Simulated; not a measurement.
# Zr2N: a stacking-fault curve

This session takes Zr2N and sets out to slide the crystal rigidly across a (1 0 0) plane.

Method: DFT PBEsol, scalar-relativistic, plane waves, PAW.

### 1 The starting structure

Symmetry: P4_2/mnm, No. 136, tetragonal system. The conventional cell has a = 5.370 Å, b = 5.370 Å, c = 3.273 Å, α = 90.00°, β = 90.00°, γ = 90.00°. Around Zr (site symmetry m2m) lie 3 N at 2.25 Å. N (site symmetry mmm) is surrounded by 6 Zr at 2.25 Å.

Structure file:

```xyz
12
Lattice="0.0000 -5.3700 0.0000 0.0000 0.0000 -3.2726 10.7401 0.0000 0.0000" Properties=species:S:1:pos:R:3 pbc="T T T"
Zr    1.5909   -3.7792    0.0000
Zr    6.9609   -3.7792    0.0000
Zr    3.7792   -1.5909    0.0000
Zr    9.1492   -1.5909    0.0000
Zr    4.2759   -4.2759   -1.6363
Zr    9.6460   -4.2759   -1.6363
Zr    1.0941   -1.0941   -1.6363
Zr    6.4642   -1.0941   -1.6363
N     0.0000   -5.3700    0.0000
N     5.3700   -5.3700    0.0000
N     2.6850   -2.6850   -1.6363
N     8.0551   -2.6850   -1.6363
```

It goes back to an entry of the Materials Project.

It is built from the cell relaxed beforehand with the same method (15.73 Å³/atom).

### 2 Zero of energy

The cell is repeated 2 times, 12 atoms in all. Reference values: F = -34559.5724 eV; pressure -0.05 GPa; largest force 0.013 eV/Å; gap on the mesh none (metal). It was computed beforehand with the settings of the runs below.

### 3 Setting up a stacking-fault curve

The cut lies on the cell's a–b face, a (1 0 0) plane of area 17.57 Å², between layers 1.09 Å apart (N below, Zr above); the cell is 10.7 Å thick. Vector c is tilted by f times 1·a + 0·b (length 5.370 Å) with the atoms' Cartesian places fixed: one unrelaxed fault per cell.

### 4 f = 0.200

Input file input.yaml:

```yaml
crystal:
  lattice:
    - [0.0, -5.3700488016, 0.0]
    - [0.0, 0.0, -3.2726229804]
    - [10.7400976033, -1.0740097603, 0.0]
  atoms:
    - { symbol: Zr, position: [0.6843124341, 0.0, 0.0971761663] }
    - { symbol: Zr, position: [0.5843124341, 0.0, 0.5971761663] }
    - { symbol: Zr, position: [0.2360675659, 0.0, 0.3009238337] }
    - { symbol: Zr, position: [0.1360675659, 0.0, 0.8009238337] }
    - { symbol: Zr, position: [0.7268170993, 0.5, 0.3471761663] }
    - { symbol: Zr, position: [0.6268170993, 0.5, 0.8471761663] }
    - { symbol: Zr, position: [0.1935629007, 0.5, 0.0509238337] }
    - { symbol: Zr, position: [0.0935629007, 0.5, 0.5509238337] }
    - { symbol: "N", position: [0.81019, 0.0, 0.94905] }
    - { symbol: "N", position: [0.91019, 0.0, 0.44905] }
    - { symbol: "N", position: [0.46019, 0.5, 0.19905] }
    - { symbol: "N", position: [0.36019, 0.5, 0.69905] }
basis:
  ecutwfc: 420
kpoints:
  mp_grid: { grid: [9, 14, 5] }
hamiltonian:
  xc: pbesol
scf:
  occupations: { method: gaussian, width: 0.15 }
output:
  forces: true
  stress: true
  eigenvalues: true
  write_density: true
  write_potential: true
  elf: true
  volumetric_format: npy
```

The run is started by

```bash
dft run input.yaml --threads 2 --pin off --max-ram 5120MiB --backend cpu --events-out ev --progress --plain --runs-dir out
```

The log of the run, cut to the lines that bear on the results:

```text
Warning: RAYON_NUM_THREADS=2 ignored (pool sized by the plan → 2); use --threads N
[...]
Pseudopotentials: kind: paw
Pseudopotential: Zr, paw, valence charge 12, recommended cutoff 420 eV (normal), Zr.paw
Pseudopotential: N, paw, valence charge 5, recommended cutoff 420 eV (normal), N.paw
Functional definition: PBEsol
[...]
Crystal: 12 atoms, lattice volume = 188.748 Å³
Basis set: ecut = 420 eV, 3711 PW (Γ), exchange–correlation on 72×48×150 points (8 copies of the dense FFT grid, shifted against one another)
Bands: 70, of which v1, the nominal top of the filled ones, is band 58 counted from 1 (57 counted from 0)
Symmetry: 2 space group operations
Space group: Pm (ITA 6), of the structure as read, at distance tolerance 5.7e-5 Å
k-points: 184 of 630 (time reversal used)
[...]
SCF iter   1: F=—  HF=-34555.828564 eV  |F-HF|=—  |Δ(HF+E_count)|=         —  Δρ=9.01e-3  dr2=5.95e-1  ethr=1.77e-3  ⟨swp⟩=5.4  Hψ=50777  notcnv=0
[...]
SCF iter   9: F=-34555.782673 eV  HF=-34555.782673 eV  |F-HF|=9.04e-9  |Δ(HF+E_count)|=   2.59e-8  Δρ=2.02e-6  dr2=1.34e-8  ethr=8.62e-11  ⟨swp⟩=8.0  Hψ=72781  notcnv=0
[...]
SCF converged after 9 iterations
Free energy (F): -34555.782673 eV
[...]
E sigma→0 (E₀):  -34555.737772 eV
Entropy (-TS):   -0.089802 eV (-7.483 meV/atom)
Fermi energy:    15.313366 eV
[...]
--- Forces (eV/Å), atoms counted from 1 ---
  atom   1  Zr    11.43375211     3.77222449     0.00000000
  atom   2  Zr     0.19568594     0.05602935     0.00000000
  atom   3  Zr    -0.34159555     0.27226966     0.00000000
  atom   4  Zr    -1.09322335    -0.25211610     0.00000000
  atom   5  Zr     0.11665966     0.01371048     0.00000000
  atom   6  Zr    -0.27344928    -0.13171881     0.00000000
  atom   7  Zr     0.79666610     0.36198744     0.00000000
  atom   8  Zr     0.28588522    -0.13298593     0.00000000
[...]
--- Stress (GPa, compression-positive) ---
       18.503812       7.962349       0.000000
        7.962349       1.827418       0.000000
        0.000000       0.000000       1.160271
  P = ⅓ Tr σ = 7.1638 GPa (71.638 kbar)
--- Band table (eV; the first three rows and the last of 184) ---
[...]
```

Wall time 4.2 min (2 threads of Arm Neoverse V1, shared host); peak memory 1.7 GiB.

Density in the ac plane at y = 0.000 (fractional), which holds Zr and N.

Values in e/Å³, 12 rows by 6 columns:
```
0.38 0.23 0.16 0.13 0.58 3.02
1.67 4.05 0.32 0.16 0.17 0.24
0.74 3.25 0.31 0.18 0.16 0.14
0.15 0.19 0.18 1.26 0.90 0.15
0.17 0.17 0.20 3.59 3.98 0.22
0.89 0.17 0.15 0.27 0.41 1.36
1.81 0.27 0.17 0.14 0.19 1.81
0.28 3.76 2.60 0.18 0.16 0.20
0.16 2.27 2.09 0.17 0.15 0.14
0.14 0.18 0.17 0.30 2.09 0.31
0.15 0.18 0.17 0.61 3.46 1.57
0.22 0.14 0.15 0.15 0.89 2.12
```
Columns run along a and rows up along c, over one cell in 6 and 12 even steps from the bottom left corner. Atoms in the plane (fractional): Zr at (0.68, 0.10), Zr at (0.58, 0.60), Zr at (0.24, 0.30), Zr at (0.14, 0.80), N at (0.81, 0.95), N at (0.91, 0.45).

ELF in the same plane.

Ten even steps from '0' (0.08) to '9' (0.85):
```
612566338518
112146316998
599614411461
841923654320
499702455651
222000121365
654302898226
345515808503
313532889335
942562120499
872256422870
931213652598
239981452245
076094254332
138981022366
521200013115
676531199832
466651480671
223453277731
422355103898
```
Columns run along a and rows up along c, over one cell in 12 and 20 even steps from the bottom left corner. Atoms in the plane (fractional): Zr at (0.68, 0.10), Zr at (0.58, 0.60), Zr at (0.24, 0.30), Zr at (0.14, 0.80), N at (0.81, 0.95), N at (0.91, 0.45).

Both are smooth fields of the valence electrons: close to the nuclei they are not physical.

The highest ELF values outside the cores: 0.85 in the shell around N, 0.7 Å from N; 0.82 beside N, off the lines to its neighbours, 0.7 Å from N; 0.64 between the atoms, 2.0 Å from Zr.

### 5 Point f = 0.400

Input file input.yaml:

```yaml
crystal:
  lattice:
    - [0.0, -5.3700488016, 0.0]
    - [0.0, 0.0, -3.2726229804]
    - [10.7400976033, -2.1480195206, 0.0]
  atoms:
    - { symbol: Zr, position: [0.6648772009, 0.0, 0.0971761663] }
    - { symbol: Zr, position: [0.4648772009, 0.0, 0.5971761663] }
    - { symbol: Zr, position: [0.1758827991, 0.0, 0.3009238337] }
    - { symbol: Zr, position: [-0.0241172009, 0.0, 0.8009238337] }
    - { symbol: Zr, position: [0.6573818661, 0.5, 0.3471761663] }
    - { symbol: Zr, position: [0.4573818661, 0.5, 0.8471761663] }
    - { symbol: Zr, position: [0.1833781339, 0.5, 0.0509238337] }
    - { symbol: Zr, position: [-0.0166218661, 0.5, 0.5509238337] }
    - { symbol: "N", position: [0.62038, 0.0, 0.94905] }
    - { symbol: "N", position: [0.82038, 0.0, 0.44905] }
    - { symbol: "N", position: [0.42038, 0.5, 0.19905] }
    - { symbol: "N", position: [0.22038, 0.5, 0.69905] }
basis:
  ecutwfc: 420
kpoints:
  mp_grid: { grid: [9, 14, 5] }
hamiltonian:
  xc: pbesol
scf:
  occupations: { method: gaussian, width: 0.15 }
output:
  forces: true
  stress: true
  eigenvalues: true
```

The run is started by

```bash
dft run input.yaml --threads 2 --pin off --max-ram 5120MiB --backend cpu --events-out ev --progress --plain --runs-dir out
```

The log of the run, cut to the lines that bear on the results:

```text
Warning: RAYON_NUM_THREADS=2 ignored (pool sized by the plan → 2); use --threads N
[...]
[... 4 set-up lines as earlier in the session ...]
[...]
Crystal: 12 atoms, lattice volume = 188.748 Å³
Basis set: ecut = 420 eV, 3711 PW (Γ), exchange–correlation on 72×48×150 points (8 copies of the dense FFT grid, shifted against one another)
Bands: 70, of which v1, the nominal top of the filled ones, is band 58 counted from 1 (57 counted from 0)
[... 2 set-up lines as earlier in the session ...]
k-points: 184 of 630 (time reversal used)
[...]
SCF converged after 8 iterations
Free energy (F): -34555.093671 eV
[...]
E sigma→0 (E₀):  -34555.061343 eV
Entropy (-TS):   -0.064657 eV (-5.388 meV/atom)
Fermi energy:    15.335706 eV
[...]
--- Forces (eV/Å), atoms counted from 1 ---
  atom   1  Zr     9.43167816    -3.50867406     0.00000000
  atom   2  Zr     0.06155277     0.01842070     0.00000000
  atom   3  Zr    -0.00984299     0.37011078     0.00000000
  atom   4  Zr     0.71970996     0.13852075     0.00000000
  atom   5  Zr     0.10219949    -0.00329631     0.00000000
  atom   6  Zr    -2.54216866    -1.33667552     0.00000000
  atom   7  Zr     2.26544126     0.64193685     0.00000000
  atom   8  Zr     0.08589684    -0.11861126     0.00000000
[...]
--- Stress (GPa, compression-positive) ---
       16.650085      -2.467575       0.000000
       -2.467575       3.214596       0.000000
        0.000000       0.000000       1.071703
  P = ⅓ Tr σ = 6.9788 GPa (69.788 kbar)
--- Band table (eV; the first three rows and the last of 184) ---
[...]
```

It took 2.4 min on 2 threads of Arm Neoverse V1, shared host; peak memory 1.7 GiB.

### 6 Point f = 0.600

Input file input.yaml:

```yaml
crystal:
  lattice:
    - [0.0, -5.3700488016, 0.0]
    - [0.0, 0.0, -3.2726229804]
    - [10.7400976033, -3.222029281, 0.0]
  atoms:
    - { symbol: Zr, position: [0.6454419676, 0.0, 0.0971761663] }
    - { symbol: Zr, position: [0.3454419676, 0.0, 0.5971761663] }
    - { symbol: Zr, position: [0.1156980324, 0.0, 0.3009238337] }
    - { symbol: Zr, position: [-0.1843019676, 0.0, 0.8009238337] }
    - { symbol: Zr, position: [0.5879466328, 0.5, 0.3471761663] }
    - { symbol: Zr, position: [0.2879466328, 0.5, 0.8471761663] }
    - { symbol: Zr, position: [0.1731933672, 0.5, 0.0509238337] }
    - { symbol: Zr, position: [-0.1268066328, 0.5, 0.5509238337] }
    - { symbol: "N", position: [0.43057, 0.0, 0.94905] }
    - { symbol: "N", position: [0.73057, 0.0, 0.44905] }
    - { symbol: "N", position: [0.38057, 0.5, 0.19905] }
    - { symbol: "N", position: [0.08057, 0.5, 0.69905] }
basis:
  ecutwfc: 420
kpoints:
  mp_grid: { grid: [9, 14, 5] }
hamiltonian:
  xc: pbesol
scf:
  occupations: { method: gaussian, width: 0.15 }
output:
  forces: true
  stress: true
  eigenvalues: true
```

The run is started by

```bash
dft run input.yaml --threads 2 --pin off --max-ram 5120MiB --backend cpu --events-out ev --progress --plain --runs-dir out
```

The log of the run, cut to the lines that bear on the results:

```text
Warning: RAYON_NUM_THREADS=2 ignored (pool sized by the plan → 2); use --threads N
[...]
[... 4 set-up lines as earlier in the session ...]
[...]
Crystal: 12 atoms, lattice volume = 188.748 Å³
Basis set: ecut = 420 eV, 3711 PW (Γ), exchange–correlation on 72×48×150 points (8 copies of the dense FFT grid, shifted against one another)
Bands: 70, of which v1, the nominal top of the filled ones, is band 58 counted from 1 (57 counted from 0)
[... 2 set-up lines as earlier in the session ...]
k-points: 184 of 630 (time reversal used)
[...]
SCF converged after 9 iterations
Free energy (F): -34555.744006 eV
[...]
E sigma→0 (E₀):  -34555.708989 eV
Entropy (-TS):   -0.070034 eV (-5.836 meV/atom)
Fermi energy:    15.403978 eV
[...]
--- Forces (eV/Å), atoms counted from 1 ---
  atom   1  Zr    -0.15236323     1.13504734     0.00000000
  atom   2  Zr     0.15625766    -0.03180795     0.00000000
  atom   3  Zr     0.02766185     0.13139719     0.00000000
  atom   4  Zr     0.07536407     0.10745403     0.00000000
  atom   5  Zr     0.01562900    -0.06496346     0.00000000
  atom   6  Zr    -7.38815255     0.46650314     0.00000000
  atom   7  Zr     7.28425006    -0.13977273     0.00000000
  atom   8  Zr     0.18338073    -0.07437282     0.00000000
[...]
--- Stress (GPa, compression-positive) ---
       10.577115      -0.662380       0.000000
       -0.662380      -0.465842       0.000000
        0.000000       0.000000      -0.569105
  P = ⅓ Tr σ = 3.1807 GPa (31.807 kbar)
--- Band table (eV; the first three rows and the last of 184) ---
[...]
```

Wall time 2.6 min (2 threads of Arm Neoverse V1, shared host); peak memory 1.7 GiB.

### 7 Results of the scan

All points in order; energies are free energies above the reference cell:

```
    f  γ (mJ/m²)  shear traction (GPa)
0.000          0                  -0.1
0.200       3455                  45.6
0.400       4083                 -22.4
0.600       3490                   6.2
```

### 8 Results

| quantity | value |
| --- | --- |
| highest fault energy sampled | 4083 mJ/m² at f = 0.400 |
| largest shear traction sampled | 45.6 GPa |

Of the points run, the one at f = 0.400 is highest, 4083 mJ/m². The values are for rigid blocks: relaxation normal to the plane would bring them down.
